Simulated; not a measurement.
**SiBr radical: inputs that go wrong**

Aim: try 3 inputs for SiBr radical as typed, read how each ends, and find what has to change.

The runs use an electronic-structure code, Gaussian basis; the settings change from run to run.

## (1) The geometry

The geometry comes from an earlier relaxation with PBE0-D4 in a triple-zeta def2 set; it is a stationary point.

SMILES `[Si]Br`, 2 atoms, charge 0, spin multiplicity 2.

Atoms are counted from 1 here; the program's logs count them from 0.

Bond lengths: Si1–Br2 2.231 Å.

## (2) Attempt 1

The input, in.yaml:

```yaml
crystal:
  periodic: [true, true, true]
  atoms:
    - {symbol: Si, position_ang: [-0.000000, -0.000000, 0.055634]}
    - {symbol: Br, position_ang: [0.000000, 0.000000, 2.286986]}
basis:
  gaussian: {orbitals: def2-mTZVP, fitting: {mean_field: cc-pVTZ-jkfit}}
magnetization: {spin_polarized: true, initial_magnetization: 1}
hamiltonian: {xc: {name: B2GP-PLYP}}
scf: {lower_state_search: light}
```

The run is started by

```sh
dft run in.yaml --threads 4 --pin off --events-out ev --progress --plain --max-ram 10444MiB
```

Standard output:

```text
Error: YAML parse error: error: line 2 column 3: crystal: missing field `lattice` (a structure is typed as `lattice` and `atoms`, a molecule's as `atoms` in Å alone, or read from a run's directory, `checkpoint`)
 --> <input>:2:3
  |
1 | crystal:
2 |   periodic: [true, true, true]
  |   ^ crystal: missing field `lattice` (a structure is typed as `lattice` and `atoms`, a molecule's as `atoms` in Å alone, or read from a run's directory, `checkpoint`)
3 |   atoms:
4 |     - {symbol: Si, position_ang: [-0.000000, -0.000000, 0.055634]}
  |
```

It took 0.05 s on 4 threads of Intel Xeon Platinum 8488C, shared host.

What is wrong: Refused before any calculation. The molecule is marked periodic without a cell. Cure: set periodic to false, or give a lattice.

## (3) Attempt 2

The input, in.yaml:

```yaml
crystal:
  periodic: [false, false, false]
  atoms:
    - {symbol: Si, position_ang: [0.009759, -0.042569, 0.051461]}
    - {symbol: Br, position_ang: [-0.052442, -0.045967, 2.243876]}
basis:
  gaussian: {orbitals: def2-TZVPPP}
magnetization: {spin_polarized: true, initial_magnetization: 1}
hamiltonian: {xc: {name: wB97M-V}}
accuracy: high
```

Same command.

Standard output:

```text
Error: <dir> can't be read: No such file or directory (os error 2)
```

Wall time 0.05 s (4 threads of Intel Xeon Platinum 8488C, shared host).

What is wrong: Nothing was computed: the input was turned down at the start. Its message: «<dir> can't be read: No such file or directory (os error 2)» The program finds no basis under the name given. Fix: name a listed orbital basis. Its coordinates are also moved off the relaxed structure.

## (4) Attempt 3

The input, in.yaml:

```yaml
crystal:
  periodic: [false, false, false]
  atoms:
    - {symbol: Si, position_ang: [-0.000000, -0.000000, 0.055634]}
    - {symbol: Br, position_ang: [0.000000, 0.000000, 2.286986]}
basis:
  gaussian: {orbitals: def2-TZVPD}
magnetization: {spin_polarized: true, initial_magnetization: 1}
hamiltonian: {xc: {name: B3LYP-D3}}
```

Same command.

Standard output:

```text
Error: YAML parse error: error: line 9 column 19: hamiltonian.xc: no functional is named "B3LYP-D3"; the names, which are not case-sensitive, are SVWN5, SPW92, PBE, PBE0, PBEsol, revPBE, revPBE0, RPBE, rPW86-PBE, HSE06, wPBEh, LC-wPBE, HISS, HF, BLYP, B3LYP, B3LYP5, BHLYP, CAM-B3LYP, r2SCAN, r2SCANh, r2SCAN0, r2SCAN50, B97, wB97, wB97X, wB97X-V, B97M-V, wB97M-V, B2PLYP, B2GP-PLYP, PBE0-DH, PBE-QIDH
 --> <input>:9:19
  |
7 |   gaussian: {orbitals: def2-TZVPD}
8 | magnetization: {spin_polarized: true, initial_magnetization: 1}
9 | hamiltonian: {xc: {name: B3LYP-D3}}
  |                   ^ hamiltonian.xc: no functional is named "B3LYP-D3"; the names, which are not case-sensitive, are SVWN5, SPW92, PBE, PBE0, PBEsol, revPBE, revPBE0, RPBE, rPW86-PBE, HSE06, wPBEh, LC-wPBE, HISS, HF, BLYP, B3LYP, B3LYP5, BHLYP, CAM-B3LYP, r2SCAN, r2SCANh, r2SCAN0, r2SCAN50, B97, wB97, wB97X, wB97X-V, B97M-V, wB97M-V, B2PLYP, B2GP-PLYP, PBE0-DH, PBE-QIDH
```

It took 0.05 s on 4 threads of Intel Xeon Platinum 8488C, shared host.

Diagnosis: The program refused the input. The method's name isn't one that the program takes here. To mend it, name a functional that the program knows.

## (5) Summary

```
attempt                 level    ended                                                    cause    time
      1  B2GP-PLYP/def2-mTZVP  refused           the molecule is marked periodic without a cell  0.05 s
      2   wB97M-V/def2-TZVPPP  refused          the program finds no basis under the name given  0.05 s
      3   B3LYP-D3/def2-TZVPD  refused  the method's name isn't one that the program takes here  0.05 s
```

**Reading.** 3 refused. A refusal costs next to no computing time.
